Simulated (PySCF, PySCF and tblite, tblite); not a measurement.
# C6H10O: conformers and averaged spectra

Which conformers does C6H10O (`C=CC(=O)C(C)C`) populate, and what do their averaged NMR parameters look like?

Computed with tblite 0.8.0 (tight binding) and PySCF 2.14.0 (DFT, with response routines of our own); each step states its level. Atoms count from 0 throughout.

## 1. The molecule as given

17 atoms, charge 0, multiplicity 1; geometry from: MMFF94s geometry.

Bonds of the start (Å): C0–C1 1.35, C0–H7 1.09, C0–H8 1.08, C1–C2 1.48, C1–H9 1.09, C2–C4 1.54, C2–O3 1.24, C4–C5 1.53, C4–C6 1.53, C4–H10 1.09, C5–H11 1.09, C5–H12 1.09, C5–H13 1.10, C6–H14 1.10, C6–H15 1.10, C6–H16 1.09.

## 2. GFN2-xTB relaxation, conformer 1

Job settings and geometry (Å):

```
{"job": {"xc": "GFN2-xTB", "basis": "xTB", "kind": "relax"}, "charge": 0, "multiplicity": 1}
C      2.938800    -0.546600     0.573600
C      1.600200    -0.645300     0.718700
C      0.685100     0.335000     0.104500
O      1.106500     1.276300    -0.585000
C     -0.816000     0.109600     0.340200
C     -1.342000    -0.926400    -0.658700
C     -1.589800     1.423500     0.202900
H      3.378100     0.265300    -0.004200
H      3.609400    -1.264600     1.030500
H      1.163800    -1.453800     1.313800
H     -0.953200    -0.261100     1.354700
H     -2.409200    -1.112200    -0.500300
H     -0.817500    -1.878800    -0.530400
H     -1.188000    -0.596300    -1.693500
H     -2.652900     1.277000     0.441300
H     -1.199200     2.174700     0.910000
H     -1.521000     1.835800    -0.803000
```

Run with:

```bash
$ OMP_NUM_THREADS=1 python ens_run.py task.json out
```

This one command runs the whole study; its stages follow in the order run.

What it wrote:

```text
step      E/eV     max force
  0    -597.68319    2.122
  1    -597.71345    2.264
  2    -597.74731    0.270
  3    -597.75142    0.284
  4    -597.75582    0.102
  5    -597.75742    0.122
  6    -597.76106    0.163
  7    -597.76326    0.141
  8    -597.76566    0.087
  9    -597.76677    0.074
 10    -597.76752    0.070
 11    -597.76809    0.056
 12    -597.76855    0.042
 13    -597.76882    0.029
 14    -597.76882    0.029
 15    -597.76892    0.027
 16    -597.76921    0.044
 17    -597.76929    0.048
 18    -597.76944    0.048
 19    -597.76973    0.038
 20    -597.76988    0.037
 21    -597.77017    0.040
 22    -597.77039    0.040
 23    -597.77057    0.034
 24    -597.77072    0.029
 25    -597.77088    0.032
 26    -597.77105    0.033
 27    -597.77122    0.031
 28    -597.77135    0.024
 29    -597.77144    0.026
 30    -597.77151    0.025
 31    -597.77156    0.020
 32    -597.77162    0.020
 33    -597.77172    0.030
 34    -597.77186    0.037
 35    -597.77200    0.033
 36    -597.77213    0.027
 37    -597.77224    0.027
 38    -597.77235    0.034
 39    -597.77249    0.038
 40    -597.77263    0.031
 41    -597.77276    0.029
 42    -597.77288    0.025
 43    -597.77301    0.036
 44    -597.77314    0.036
 45    -597.77326    0.026
 46    -597.77336    0.021
 47    -597.77342    0.020
 48    -597.77347    0.016
 49    -597.77352    0.016
 50    -597.77356    0.014
 51    -597.77359    0.011
 52    -597.77360    0.010
 53    -597.77362    0.010
 54    -597.77363    0.013
 55    -597.77365    0.013
 56    -597.77368    0.016
 57    -597.77372    0.015
 58    -597.77375    0.013
 59    -597.77378    0.013
 60    -597.77381    0.015
 61    -597.77385    0.019
 62    -597.77389    0.018
 63    -597.77392    0.011
 64    -597.77394    0.011
 65    -597.77395    0.009
 66    -597.77396    0.009
 67    -597.77397    0.007
 68    -597.77398    0.009
 69    -597.77399    0.010
 70    -597.77400    0.010
 71    -597.77403    0.012
 72    -597.77405    0.013
 73    -597.77407    0.012
 74    -597.77410    0.016
 75    -597.77414    0.019
 76    -597.77418    0.015
 77    -597.77421    0.012
 78    -597.77423    0.014
 79    -597.77425    0.014
 80    -597.77427    0.014
 81    -597.77430    0.015
 82    -597.77432    0.011
 83    -597.77434    0.016
 84    -597.77436    0.015
 85    -597.77439    0.019
 86    -597.77443    0.020
 87    -597.77446    0.015
 88    -597.77449    0.014
 89    -597.77452    0.012
 90    -597.77454    0.014
 91    -597.77455    0.011
 92    -597.77456    0.009
 93    -597.77457    0.006
 94    -597.77458    0.005
 95    -597.77458    0.005
 96    -597.77459    0.005
 97    -597.77459    0.005
 98    -597.77459    0.005
 99    -597.77460    0.005
100    -597.77460    0.004
101    -597.77460    0.005
102    -597.77460    0.002
```

The energy fell by 0.091 eV, and the atoms moved 0.11 Å (root mean square).

GFN2-xTB relaxation, conformer 2:

Job settings and geometry (Å):

```
{"job": {"xc": "GFN2-xTB", "basis": "xTB", "kind": "relax"}, "charge": 0, "multiplicity": 1}
C      2.672000     0.916400     0.197900
C      1.492800     0.427900    -0.243100
C      0.306800     0.397500     0.659900
O      0.357100     0.846200     1.796800
C     -1.003400    -0.178800     0.113000
C     -0.858900    -1.655500    -0.242900
C     -1.516800     0.638100    -1.081500
H      2.780100     1.323600     1.208100
H      3.540800     0.933300    -0.444300
H      1.393500     0.026600    -1.231500
H     -1.745400    -0.098200     0.911200
H     -0.446200    -2.216900     0.608900
H     -0.191100    -1.808100    -1.084100
H     -1.821700    -2.091500    -0.496600
H     -1.579600     1.707600    -0.821800
H     -0.869400     0.540400    -1.940900
H     -2.517700     0.303300    -1.365000
```

What it wrote:

```text
step      E/eV     max force
  0    -597.70268    1.352
  1    -597.72560    0.862
  2    -597.73891    0.228
  3    -597.74266    0.293
  4    -597.74600    0.223
  5    -597.74751    0.155
  6    -597.74961    0.193
  7    -597.75154    0.169
  8    -597.75280    0.082
  9    -597.75374    0.069
 10    -597.75447    0.113
 11    -597.75520    0.109
 12    -597.75590    0.077
 13    -597.75649    0.062
 14    -597.75695    0.070
 15    -597.75733    0.072
 16    -597.75766    0.059
 17    -597.75792    0.054
 18    -597.75811    0.051
 19    -597.75826    0.041
 20    -597.75843    0.040
 21    -597.75863    0.045
 22    -597.75882    0.034
 23    -597.75882    0.034
 24    -597.75890    0.028
 25    -597.75901    0.032
 26    -597.75904    0.018
 27    -597.75911    0.040
 28    -597.75918    0.050
 29    -597.75924    0.038
 30    -597.75931    0.017
 31    -597.75938    0.027
 32    -597.75944    0.026
 33    -597.75950    0.019
 34    -597.75956    0.018
 35    -597.75960    0.020
 36    -597.75963    0.015
 37    -597.75965    0.013
 38    -597.75968    0.015
 39    -597.75971    0.018
 40    -597.75974    0.014
 41    -597.75976    0.012
 42    -597.75979    0.013
 43    -597.75982    0.019
 44    -597.75986    0.021
 45    -597.75989    0.015
 46    -597.75992    0.011
 47    -597.75993    0.009
 48    -597.75995    0.010
 49    -597.75996    0.009
 50    -597.75996    0.009
 51    -597.75997    0.008
 52    -597.75998    0.010
 53    -597.75999    0.009
 54    -597.76000    0.008
 55    -597.76000    0.010
 56    -597.76001    0.009
 57    -597.76002    0.006
 58    -597.76003    0.006
 59    -597.76004    0.008
 60    -597.76005    0.010
 61    -597.76005    0.011
 62    -597.76006    0.007
 63    -597.76007    0.009
 64    -597.76008    0.012
 65    -597.76008    0.007
 66    -597.76009    0.003
```

Relaxing gained 0.057 eV and moved the atoms by 0.05 Å on average (rms).

## 3. GFN2-xTB relaxation, conformer 3

Job settings and geometry (Å):

```
{"job": {"xc": "GFN2-xTB", "basis": "xTB", "kind": "relax"}, "charge": 0, "multiplicity": 1}
C      2.523100     0.187700     0.107400
C      1.726600     0.422900    -0.962300
C      0.267500     0.188300    -1.025500
O     -0.306300     0.485600    -2.094600
C     -0.503000    -0.356200     0.184700
C     -1.778800    -1.074700    -0.275400
C     -0.843900     0.786400     1.130100
H      2.152500    -0.186300     1.057500
H      3.585100     0.390800     0.048400
H      2.157400     0.804800    -1.868100
H      0.118900    -1.098800     0.684800
H     -1.540800    -1.875800    -0.982500
H     -2.477500    -0.386700    -0.754700
H     -2.284100    -1.525000     0.580000
H      0.054200     1.296900     1.495600
H     -1.469800     1.540800     0.654900
H     -1.388200     0.411500     2.009800
```

What it wrote:

```text
step      E/eV     max force
  0    -597.61077    2.429
  1    -597.65189    2.626
  2    -597.70093    0.399
  3    -597.70468    0.246
  4    -597.70957    0.207
  5    -597.71260    0.179
  6    -597.71559    0.154
  7    -597.71751    0.135
  8    -597.71901    0.109
  9    -597.71994    0.096
 10    -597.72070    0.078
 11    -597.72137    0.067
 12    -597.72196    0.064
 13    -597.72242    0.058
 14    -597.72280    0.062
 15    -597.72316    0.057
 16    -597.72352    0.046
 17    -597.72387    0.047
 18    -597.72415    0.046
 19    -597.72435    0.043
 20    -597.72455    0.035
 21    -597.72455    0.035
 22    -597.72464    0.032
 23    -597.72482    0.046
 24    -597.72489    0.034
 25    -597.72499    0.056
 26    -597.72513    0.046
 27    -597.72521    0.027
 28    -597.72531    0.025
 29    -597.72542    0.037
 30    -597.72555    0.042
 31    -597.72569    0.041
 32    -597.72582    0.038
 33    -597.72593    0.029
 34    -597.72604    0.031
 35    -597.72616    0.031
 36    -597.72628    0.025
 37    -597.72637    0.028
 38    -597.72644    0.024
 39    -597.72652    0.024
 40    -597.72663    0.033
 41    -597.72676    0.042
 42    -597.72688    0.036
 43    -597.72695    0.021
 44    -597.72702    0.022
 45    -597.72709    0.025
 46    -597.72716    0.024
 47    -597.72723    0.019
 48    -597.72729    0.019
 49    -597.72736    0.023
 50    -597.72743    0.028
 51    -597.72749    0.025
 52    -597.72755    0.019
 53    -597.72761    0.020
 54    -597.72769    0.024
 55    -597.72779    0.029
 56    -597.72789    0.028
 57    -597.72799    0.022
 58    -597.72809    0.030
 59    -597.72819    0.034
 60    -597.72827    0.028
 61    -597.72834    0.020
 62    -597.72842    0.027
 63    -597.72851    0.029
 64    -597.72857    0.019
 65    -597.72860    0.010
 66    -597.72862    0.008
 67    -597.72863    0.011
 68    -597.72865    0.015
 69    -597.72867    0.015
 70    -597.72870    0.015
 71    -597.72873    0.017
 72    -597.72878    0.017
 73    -597.72883    0.020
 74    -597.72889    0.017
 75    -597.72894    0.018
 76    -597.72898    0.018
 77    -597.72903    0.017
 78    -597.72910    0.026
 79    -597.72921    0.034
 80    -597.72932    0.035
 81    -597.72943    0.027
 82    -597.72957    0.028
 83    -597.72973    0.027
 84    -597.72988    0.028
 85    -597.72994    0.141
 86    -597.73013    0.036
 87    -597.73028    0.025
 88    -597.73048    0.039
 89    -597.73056    0.032
 90    -597.73059    0.013
 91    -597.73061    0.012
 92    -597.73063    0.009
 93    -597.73065    0.008
 94    -597.73066    0.008
 95    -597.73066    0.005
 96    -597.73067    0.004
 97    -597.73067    0.004
 98    -597.73067    0.004
 99    -597.73067    0.004
100    -597.73068    0.005
101    -597.73068    0.007
102    -597.73069    0.008
103    -597.73070    0.010
104    -597.73071    0.012
105    -597.73072    0.008
106    -597.73073    0.007
107    -597.73075    0.008
108    -597.73076    0.010
109    -597.73076    0.008
110    -597.73077    0.004
```

Gain 0.120 eV; displacement 0.15 Å root mean square.

## 4. DFT optimisation, start 1: PBE0-D3(BJ)/def2-SVP

Job settings and geometry (Å):

```
{"job": {"kind": "geom", "xc": "PBE0", "basis": "def2-SVP", "d3": "d3bj", "grid": 1, "maxiter": 40}, "charge": 0, "multiplicity": 1}
C      2.880437    -0.599195     0.519458
C      1.565159    -0.656732     0.684155
C      0.674840     0.399377     0.146675
O      0.968062     1.067118    -0.817886
C     -0.644105     0.554190     0.889356
C     -1.547409    -0.620011     0.494486
C     -1.306802     1.885943     0.555822
H      3.318768     0.225826    -0.019203
H      3.549760    -1.349631     0.904766
H      1.096179    -1.467814     1.222878
H     -0.442420     0.499995     1.965045
H     -2.491993    -0.558822     1.030265
H     -1.078742    -1.574082     0.725446
H     -1.752843    -0.586839    -0.573209
H     -2.265235     1.972263     1.062193
H     -0.671072     2.712877     0.863417
H     -1.465178     1.962475    -0.516952
```

What it wrote:

```text
step      E/eV     max force
  0     -8415.84129   0.8070
  1     -8415.90062   0.4296
  2     -8415.92661   0.3195
  3     -8415.93114   0.6425
  4     -8415.91352   0.5767
  5     -8415.93460   0.6625
  6     -8415.94071   0.1201
  7     -8415.94391   0.3304
  8     -8415.94535   0.2741
  9     -8415.94739   0.1162
 10     -8415.94868   0.1910
 11     -8415.94912   0.1170
 12     -8415.94960   0.0305
 13     -8415.94976   0.0494
 14     -8415.94990   0.0635
 15     -8415.95004   0.0301
 16     -8415.95019   0.0254
 17     -8415.95027   0.0139
```

Wall time 2.9 min (1 thread of Arm Neoverse V1, shared host); peak memory 0.58 GiB.

The energy fell by 0.109 eV, and the atoms moved 0.26 Å (root mean square).

## 5. DFT optimisation, start 2: PBE0-D3(BJ)/def2-SVP

Job settings and geometry (Å):

```
{"job": {"kind": "geom", "xc": "PBE0", "basis": "def2-SVP", "d3": "d3bj", "grid": 1, "maxiter": 40}, "charge": 0, "multiplicity": 1}
C      2.628412     0.893643     0.160887
C      1.455299     0.411934    -0.230463
C      0.289852     0.408882     0.681378
O      0.161304     1.227015     1.564811
C     -0.747536    -0.680547     0.453370
C     -0.130667    -2.065843     0.653323
C     -1.378126    -0.544878    -0.933518
H      2.741579     1.290858     1.157010
H      3.494161     0.909147    -0.479339
H      1.317689     0.009188    -1.222101
H     -1.527141    -0.532020     1.208410
H      0.331676    -2.137596     1.635315
H      0.624718    -2.276009    -0.099994
H     -0.904988    -2.826573     0.580876
H     -1.793325     0.451669    -1.066591
H     -0.648573    -0.722497    -1.719891
H     -2.181486    -1.269993    -1.044240
```

What it wrote:

```text
step      E/eV     max force
  0     -8415.78949   0.6129
  1     -8415.85427   0.3422
  2     -8415.86864   0.4207
  3     -8415.86440   0.7001
  4     -8415.87735   0.2602
  5     -8415.88205   0.2095
  6     -8415.88520   0.1792
  7     -8415.88880   0.1614
  8     -8415.89019   0.1554
  9     -8415.89023   0.3058
 10     -8415.89048   0.2003
 11     -8415.89130   0.0777
 12     -8415.89167   0.0630
 13     -8415.89187   0.0938
 14     -8415.89208   0.0728
 15     -8415.89224   0.0456
 16     -8415.89226   0.0164
```

Run time: 2.7 min. Hardware: 1 thread of Arm Neoverse V1, shared host; peak memory 0.58 GiB.

Gain 0.103 eV; displacement 0.27 Å root mean square.

## 6. DFT optimisation, start 3: PBE0-D3(BJ)/def2-SVP

Job settings and geometry (Å):

```
{"job": {"kind": "geom", "xc": "PBE0", "basis": "def2-SVP", "d3": "d3bj", "grid": 1, "maxiter": 40}, "charge": 0, "multiplicity": 1}
C      2.469316     0.186090     0.122767
C      1.670913     0.514715    -0.883488
C      0.252800     0.121713    -1.060074
O     -0.279055     0.246985    -2.140315
C     -0.495818    -0.395714     0.158316
C     -1.803397    -1.061661    -0.257777
C     -0.764687     0.786114     1.097184
H      2.147335    -0.414868     0.956661
H      3.499025     0.503806     0.145398
H      2.055473     1.094659    -1.713478
H      0.132756    -1.127008     0.674569
H     -1.606816    -1.912711    -0.905341
H     -2.422795    -0.356441    -0.806057
H     -2.348844    -1.405085     0.617982
H      0.162557     1.265764     1.401514
H     -1.387489     1.523956     0.595924
H     -1.288273     0.441716     1.986306
```

What it wrote:

```text
step      E/eV     max force
  0     -8415.86230   0.7622
  1     -8415.91544   0.3999
  2     -8415.91049   0.3986
  3     -8415.91643   0.1535
  4     -8415.91633   0.1326
  5     -8415.91779   0.1158
  6     -8415.91775   0.0333
  7     -8415.91788   0.0118
```

Run time: 75 s. Hardware: 1 thread of Arm Neoverse V1, shared host; peak memory 0.58 GiB.

Relaxing gained 0.056 eV and moved the atoms by 0.08 Å on average (rms).

## 7. Shieldings, conformer 1: wB97X-D/pcSseg-1 in chloroform

Job settings and geometry (Å):

```
{"job": {"xc": "wB97X-D", "basis": "pcSseg-1", "solvent": "chloroform", "kind": "nmr", "pop": true}, "charge": 0, "multiplicity": 1}
C      2.835030    -0.744591     0.357398
C      1.609806    -0.563004     0.856767
C      0.724676     0.522203     0.336466
O      1.109920     1.302117    -0.506712
C     -0.683045     0.583229     0.907465
C     -1.478052    -0.638775     0.435394
C     -1.370269     1.887305     0.543042
H      3.187004    -0.088811    -0.445091
H      3.503158    -1.526841     0.725390
H      1.227144    -1.200367     1.660609
H     -0.576754     0.511222     2.006586
H     -2.482320    -0.639764     0.885055
H     -0.989263    -1.587392     0.704194
H     -1.597381    -0.620228    -0.659259
H     -2.381642     1.929653     0.973928
H     -0.800049     2.754745     0.904876
H     -1.450559     1.986237    -0.549395
```

What it wrote:

```text
coarse grid: 13808 points
cycle   1  E = -309.5368675150  dE =  9.579e-01  |g| = 8.181e-01  |ddm| = 3.504e+00
cycle   2  E = -309.4097306252  dE =  1.271e-01  |g| = 1.221e+00  |ddm| = 1.712e+00
cycle   3  E = -309.6710054223  dE = -2.613e-01  |g| = 6.009e-02  |ddm| = 1.089e+00
cycle   4  E = -309.6718678349  dE = -8.624e-04  |g| = 3.422e-02  |ddm| = 7.156e-02
cycle   5  E = -309.6721621683  dE = -2.943e-04  |g| = 7.299e-03  |ddm| = 3.519e-02
cycle   6  E = -309.6721783134  dE = -1.615e-05  |g| = 2.830e-03  |ddm| = 1.242e-02
cycle   7  E = -309.6721814142  dE = -3.101e-06  |g| = 1.133e-03  |ddm| = 5.096e-03
final grid: 132176 points
cycle   8  E = -309.7281820948  dE = -1.964e-04  |g| = 3.676e-03  |ddm| = 4.346e-02
cycle   9  E = -309.7281855041  dE = -3.409e-06  |g| = 2.170e-03  |ddm| = 8.086e-03
cycle  10  E = -309.7281865430  dE = -1.039e-06  |g| = 6.325e-04  |ddm| = 2.008e-03
cycle  11  E = -309.7281866557  dE = -1.126e-07  |g| = 2.681e-04  |ddm| = 1.158e-03
cycle  12  E = -309.7281866714  dE = -1.576e-08  |g| = 8.025e-05  |ddm| = 2.220e-04
cycle  13  E = -309.7281866733  dE = -1.886e-09  |g| = 2.928e-05  |ddm| = 1.673e-04
cycle  14  E = -309.7281866737  dE = -3.388e-10  |g| = 1.194e-05  |ddm| = 4.358e-05
converged SCF energy = -309.7281866737

GIAO shielding tensors (ppm)
atom      isotropic    diamagn.    paramagn.     s11        s22        s33       span
  0 C       43.200     253.790    -210.589    -82.297     36.611    175.287    257.585
  1 C       43.827     259.817    -215.990    -76.178     62.982    144.678    220.857
  2 C      -25.075     250.917    -275.993   -117.027    -56.841     98.643    215.671
  3 O     -241.681     404.354    -646.035   -777.773   -355.093    407.824   1185.597
  4 C      141.140     251.815    -110.674    122.965    135.160    165.297     42.332
  5 C      164.791     248.953     -84.162    151.130    158.886    184.358     33.228
  6 C      167.178     245.587     -78.409    157.821    161.424    182.288     24.467
  7 H       24.330      30.783      -6.453     21.232     23.306     28.452      7.220
  8 H       25.074      27.596      -2.522     22.480     24.648     28.094      5.613
  9 H       24.596      32.398      -7.802     20.553     23.470     29.767      9.214
 10 H       29.018      32.533      -3.515     24.944     28.763     33.348      8.403
 11 H       30.115      30.176      -0.061     26.116     27.952     36.276     10.159
 12 H       29.864      31.580      -1.716     25.254     28.619     35.719     10.465
 13 H       30.688      31.569      -0.881     27.059     28.840     36.165      9.106
 14 H       30.547      28.688       1.859     26.160     28.770     36.710     10.550
 15 H       30.256      29.154       1.102     26.324     27.443     37.002     10.678
 16 H       30.174      30.391      -0.217     26.959     28.035     35.526      8.567
```

It took 28 s on 1 thread of Arm Neoverse V1, shared host; peak memory 0.99 GiB.

Key values: HOMO -9.28 eV, LUMO 0.20 eV; dipole 3.36 D.

## 8. Single-point energy, conformer 1: PBE0/def2-TZVP in chloroform

The job, as its differences from that of step 7:

```diff
@@ -1,2 +1,2 @@
-{"job": {"xc": "wB97X-D", "basis": "pcSseg-1", "solvent": "chloroform", "kind": "nmr", "pop": true}, "charge": 0, "multiplicity": 1}
+{"job": {"xc": "PBE0", "basis": "def2-TZVP", "solvent": "chloroform", "kind": "sp"}, "charge": 0, "multiplicity": 1}
 C      2.835030    -0.744591     0.357398
```

What it wrote:

```text
coarse grid: 13808 points
cycle   1  E = -309.4914213037  dE =  7.168e-01  |g| = 8.084e-01  |ddm| = 2.988e+00
cycle   2  E = -309.1786392811  dE =  3.128e-01  |g| = 1.520e+00  |ddm| = 2.712e+00
cycle   3  E = -309.6155366328  dE = -4.369e-01  |g| = 1.807e-01  |ddm| = 2.189e+00
cycle   4  E = -309.6227707275  dE = -7.234e-03  |g| = 5.331e-02  |ddm| = 1.512e-01
cycle   5  E = -309.6234048134  dE = -6.341e-04  |g| = 1.187e-02  |ddm| = 4.158e-02
cycle   6  E = -309.6234348515  dE = -3.004e-05  |g| = 4.021e-03  |ddm| = 9.502e-03
cycle   7  E = -309.6234382899  dE = -3.438e-06  |g| = 1.501e-03  |ddm| = 3.130e-03
final grid: 132176 points
cycle   8  E = -309.6101787866  dE = -6.676e-05  |g| = 1.242e-02  |ddm| = 9.834e-02
cycle   9  E = -309.6101199358  dE =  5.885e-05  |g| = 2.151e-02  |ddm| = 2.388e-02
cycle  10  E = -309.6102099130  dE = -8.998e-05  |g| = 2.743e-03  |ddm| = 1.672e-02
cycle  11  E = -309.6102113619  dE = -1.449e-06  |g| = 3.461e-04  |ddm| = 2.302e-03
cycle  12  E = -309.6102113783  dE = -1.639e-08  |g| = 2.353e-04  |ddm| = 4.239e-04
cycle  13  E = -309.6102113919  dE = -1.367e-08  |g| = 3.872e-05  |ddm| = 1.841e-04
cycle  14  E = -309.6102113923  dE = -3.429e-10  |g| = 1.218e-05  |ddm| = 3.514e-05
converged SCF energy = -309.6102113923
```

Wall time 21 s (1 thread of Arm Neoverse V1, shared host); peak memory 1 GiB.

In short: HOMO -7.30 eV, LUMO -1.63 eV; dipole 3.39 D.

(Part 1 of 3 ends here.)
